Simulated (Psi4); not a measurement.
# AlHBrF (SMILES [F][AlH][Br]) at M06-L/cc-pVDZ

What is the energy change on altering one bond length of AlHBrF at M06-L/cc-pVDZ? 

The results are computed with Psi4 1.11.

## (1) The structure to begin with

AlHBrF has 4 atoms, charge 0, and is taken as a singlet. SMILES: `[F][AlH][Br]`. Geometry: relaxed at PBE0-D4/def2-TZVP.

Bond lengths: F1–Al2 1.641 Å, Al2–Br3 2.237 Å, Al2–H4 1.563 Å. Angles: F1–Al2–Br3 117.7°, F1–Al2–H4 119.7°, Br3–Al2–H4 122.6°.

## (2) Energy and forces at M06-L/cc-pVDZ

Input file albrfh.xyz:

```xyz
4
AlBrFH
F      0.779100    -0.805100     1.280100
Al     0.132300     0.076200     0.056400
Br    -1.566600    -0.822700    -1.088000
H      0.710500     1.491300    -0.268800
```

Input file albrfh.py:

```python
import psi4

psi4.set_memory(1600000000)
psi4.set_num_threads(1)
psi4.set_output_file('psi4.out', False)

with open('albrfh.xyz') as f:
    atoms = ''.join(f.readlines()[2:])
m = psi4.geometry('0 1\n' + atoms + 'symmetry c1')

psi4.set_options({
    'basis': 'cc-pVDZ',
    'puream': True,
    'e_convergence': 1e-09,
    'd_convergence': 1e-08,
    'scf_type': 'pk',
    'dft_radial_points': 99,
    'dft_spherical_points': 590,
})

e, wfn = psi4.gradient("m06-l", return_wfn=True)
print('gradient / Eh bohr^-1')
print(e.np.round(6))
print(f'energy = {wfn.energy():.10f} Eh')
```

Started as:

```
$ python albrfh.py
```

psi4.out:

```text
[...]
  Running in c1 symmetry.
[...]
  Nuclear repulsion =  207.028600844508134
[...]
  Multiplicity = 1
[...]
  Nalpha       = 29
  Nbeta        = 29
[...]
    Number of basis functions: 64
[...]
   @RKS iter   1: -2916.79299415873902   -1.56060e+00   1.21457e-02 ADIIS/DIIS
[...]
   @RKS iter  11: -2917.01504922931690   -1.36424e-11   9.96391e-09 DIIS
[...]
    Orbital Energies [Eh]
    ---------------------
    Doubly Occupied:
       1A   -482.182907     2A    -62.439650     3A    -56.145377
       4A    -56.144223     5A    -56.143809     6A    -55.835807
       7A    -24.483735     8A     -8.726701     9A     -6.495713
      10A     -6.490105    11A     -6.488543    12A     -4.165108
      13A     -2.675343    14A     -2.671185    15A     -2.667340
      16A     -2.565565    17A     -2.564303    18A     -2.563164
      19A     -2.558967    20A     -2.558904    21A     -1.141612
      22A     -0.738723    23A     -0.435312    24A     -0.374258
      25A     -0.371714    26A     -0.369950    27A     -0.316742
      28A     -0.293077    29A     -0.284229
[...]
  @RKS Final Energy: -2917.01504922931690
   => Energetics <=
    Nuclear Repulsion Energy =            207.0286008445081336
    One-Electron Energy =               -4471.9793189812098717
    Two-Electron Energy =                1468.7405562022504455
    DFT Exchange-Correlation Energy =    -120.8048872948655088
    Empirical Dispersion Energy =           0.0000000000000000
    VV10 Nonlocal Energy =                  0.0000000000000000
    Total Energy =                      -2917.0150492293169009
[...]
 Multipole Moments:
 ------------------------------------------------------------------------------------
     Multipole            Electronic (a.u.)      Nuclear  (a.u.)        Total (a.u.)
 ------------------------------------------------------------------------------------
 L = 1.  Multiply by 2.5417464519 to convert [e a0] to [Debye]
 Dipole X            :         -5.1779169            5.2375308            0.0596139
 Dipole Y            :         -2.8832769            3.3203016            0.4370247
 Dipole Z            :         -3.3949105            3.1740982           -0.2208123
 Magnitude           :                                                    0.4932570
[...]
  -Total Gradient:
     Atom            X                  Y                   Z
    ------   -----------------  -----------------  -----------------
       1       -0.010665956174     0.014811160018    -0.020361812033
       2        0.005234727796    -0.018301144447     0.017107322989
       3        0.004688216156     0.002511188277     0.003135598805
       4        0.000420287751     0.000938137260    -0.000181964845
[...]
```

On the terminal:

```text
gradient / Eh bohr^-1
[[-0.010666  0.014811 -0.020362]
 [ 0.005235 -0.018301  0.017107]
 [ 0.004688  0.002511  0.003136]
 [ 0.00042   0.000938 -0.000182]]
energy = -2917.0150492293 Eh
```

Wall time 85 s (1 thread of Intel Xeon Platinum 8259CL at 2.50GHz (Skylake/Cascade Lake), shared host); peak memory 1.3 GiB.

## (3) The distorted shape

Input file input.dat:

```
memory 1600 mb

molecule {
  0 1
  F
  Al 1 r2
  Br 2 r3 1 a3
  H 2 r4 3 a4 1 d4

  r2 = 2.4613
  r3 = 2.236947
  a3 = 117.71445
  r4 = 1.562875
  a4 = 122.57274
  d4 = 179.99093
  symmetry c1
  no_reorient
  no_com
}

set basis cc-pVDZ
set reference rks
set puream true
set e_convergence 1e-09
set d_convergence 1e-08
set scf_type pk
set dft_radial_points 99
set dft_spherical_points 590

result, w = gradient("m06-l", return_wfn=True)
```

Started as:

```
$ psi4 -n 1 input.dat output.dat
```

output.dat:

```text
[...]
  Running in c1 symmetry.
[...]
  Nuclear repulsion =  185.517569065182130
[...]
  Multiplicity = 1
[...]
  Nalpha       = 29
  Nbeta        = 29
[...]
    Number of basis functions: 64
[...]
   @RKS iter   1: -2916.63952782115120   -1.61729e+00   1.28912e-02 DIIS/ADIIS
[...]
   @RKS iter  12: -2916.90877392820403   -2.27374e-11   8.36081e-09 DIIS
[...]
    Orbital Energies [Eh]
    ---------------------
    Doubly Occupied:
       1A   -482.210463     2A    -62.466993     3A    -56.172894
       4A    -56.171500     5A    -56.171122     6A    -55.888073
       7A    -24.392824     8A     -8.753876     9A     -6.523428
      10A     -6.516962    11A     -6.515526    12A     -4.207751
      13A     -2.718399    14A     -2.713916    15A     -2.710211
      16A     -2.593133    17A     -2.591647    18A     -2.590615
      19A     -2.585799    20A     -2.585738    21A     -0.994453
      22A     -0.763455    23A     -0.428298    24A     -0.355150
      25A     -0.316767    26A     -0.312719    27A     -0.272529
      28A     -0.239300    29A     -0.237680
[...]
  @RKS Final Energy: -2916.90877392820403
   => Energetics <=
    Nuclear Repulsion Energy =            185.5175690651821299
    One-Electron Energy =               -4428.6019420355696639
    Two-Electron Energy =                1446.8479807334706493
    DFT Exchange-Correlation Energy =    -120.6723816912874412
    Empirical Dispersion Energy =           0.0000000000000000
    VV10 Nonlocal Energy =                  0.0000000000000000
    Total Energy =                      -2916.9087739282040275
[...]
 Multipole Moments:
 ------------------------------------------------------------------------------------
     Multipole            Electronic (a.u.)      Nuclear  (a.u.)        Total (a.u.)
 ------------------------------------------------------------------------------------
 L = 1.  Multiply by 2.5417464519 to convert [e a0] to [Debye]
 Dipole X            :          0.0003003           -0.0002111            0.0000892
 Dipole Y            :         -6.2392649            6.4433951            0.2041302
 Dipole Z            :          4.6244471           -3.0331076            1.5913395
 Magnitude           :                                                    1.6043785
[...]
  -Total Gradient:
     Atom            X                  Y                   Z
    ------   -----------------  -----------------  -----------------
       1       -0.000000946771    -0.000282142673    -0.079534186678
       2        0.000004696671    -0.001132768748     0.073082053081
       3       -0.000001552375     0.001925509786     0.001967437935
       4       -0.000002183684    -0.000749628082     0.004452748881
[...]
```

Run time: 77 s. Hardware: 1 thread of Intel Xeon Platinum 8259CL at 2.50GHz (Skylake/Cascade Lake), shared host; peak memory 1.3 GiB.

## (4) Outcome

At M06-L/cc-pVDZ:

| quantity | value |
| --- | --- |
| first shape: total energy | -2917.01505 Eh |
| first shape: dipole moment | 1.25 D |
| first shape: HOMO energy | -7.73 eV |
| first shape: LUMO energy | -1.48 eV |
| first shape: HOMO–LUMO gap | 6.25 eV |
| first shape: largest force on an atom | 1.406 eV/Å |
| distorted shape: total energy | -2916.90877 Eh |
| distorted shape: dipole moment | 4.08 D |
| distorted shape: HOMO energy | -6.47 eV |
| distorted shape: LUMO energy | -3.01 eV |
| distorted shape: HOMO–LUMO gap | 3.46 eV |
| distorted shape: largest force on an atom | 4.090 eV/Å |
| energy change with the F1–Al2 bond stretched from 1.641 to 2.461 Å | 2.892 eV |

In words: With the F1–Al2 bond stretched from 1.641 to 2.461 Å the energy rises by 2.89 eV (67 kcal/mol). The first shape isn't relaxed at this level, so the change isn't measured from a minimum. The largest force (first shape) is 1.41 eV/Å: the shape isn't a stationary point for this species at this level.
